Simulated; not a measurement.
Working through energies of removing a hydrogen of C2H8SiSn, SMILES C1[CH2][SnH2][SiH2]1

With the DFT code, driven from Python.

The cells in order, each with its output:

**Cell 1**
```python
import dft as az
```

**Cell 2**
```python
def single_point(molecule, charge=0, unpaired=0):
    calc = (
        molecule.calculation()
        .basis(gaussian='def2-TZVP')
        .correlation('mp2')
    )
    if charge:
        calc = calc.charge(charge)
    if unpaired:
        calc = calc.spin('collinear', total=unpaired)
    return calc.run().report['free_energy_ev']
```

**Cell 3**
```python
def without(molecule, index):
    rest = az.Crystal.molecule()
    for i, site in enumerate(molecule.cartesian_sites):
        if i != index:
            rest = rest.atom(site.symbol, site.position_ang)
    return rest
```

**Cell 4**
```python
geometry_ang = [
    ('C', (-1.15, -0.0974, 0.4318)),
    ('C', (-0.0087, 0.7526, 0.9649)),
    ('Sn', (1.576, 0.2246, -0.3801)),
    ('Si', (-0.3723, -0.9438, -1.0372)),
    ('H', (-2.013, 0.6108, 0.0609)),
    ('H', (-1.5714, -0.7615, 1.1726)),
    ('H', (-0.1765, 1.8491, 0.9167)),
    ('H', (0.2782, 0.4712, 1.9995)),
    ('H', (2.0554, 1.5402, -1.4094)),
    ('H', (2.7986, -0.8177, 0.4108)),
    ('H', (-0.379, -2.4058, -0.7923)),
    ('H', (-0.9604, -0.4776, -2.3042)),
]
c2h8sisn = az.Crystal.molecule()
for symbol, xyz in geometry_ang:
    c2h8sisn = c2h8sisn.atom(symbol, xyz)
```

**Cell 5**
```python
whole = single_point(c2h8sisn, 0)
hydrogen = single_point(az.Crystal.molecule().atom('H', (0, 0, 0)), 0, 1)
print(f'E(molecule) = {whole:.5f} eV, E(H) = {hydrogen:.5f} eV')
for index in [5, 7, 9]:
    radical = single_point(without(c2h8sisn, index), 0, 1)
    print(f'H{index}: homolysis {23.060548 * (radical + hydrogen - whole):.1f} kcal/mol')
    anion = single_point(without(c2h8sisn, index), -1)
    print(f'H{index}: loss of a proton {23.060548 * (anion - whole):.1f} kcal/mol')
```
Output:
```text
E(molecule) = -15875.83862 eV, E(H) = -13.60052 eV
H5: homolysis 108.3 kcal/mol
H5: loss of a proton 399.9 kcal/mol
H7: homolysis 107.3 kcal/mol
H7: loss of a proton 403.2 kcal/mol
H9: homolysis 68.4 kcal/mol
H9: loss of a proton 351.9 kcal/mol
```

What to keep in mind:
- Total energies depend on the basis set; only differences at equal settings carry meaning.
- The geometry is a force-field or estimated start, not a minimum of this method, and the basis set is short of its limit. All parts are taken at fixed geometry, without zero-point energy.
- def2 sets replace the cores of elements past krypton by effective core potentials.
- The spin-orbit lowering of heavy atoms is left out.
- Anions want diffuse functions, which this basis lacks.
- Wall time of the script: 65 s on 1 thread of Arm Neoverse V2 (shared host), peak memory 0.56 GiB.

(Lines on the test bed's own set-up are left out of the output.)
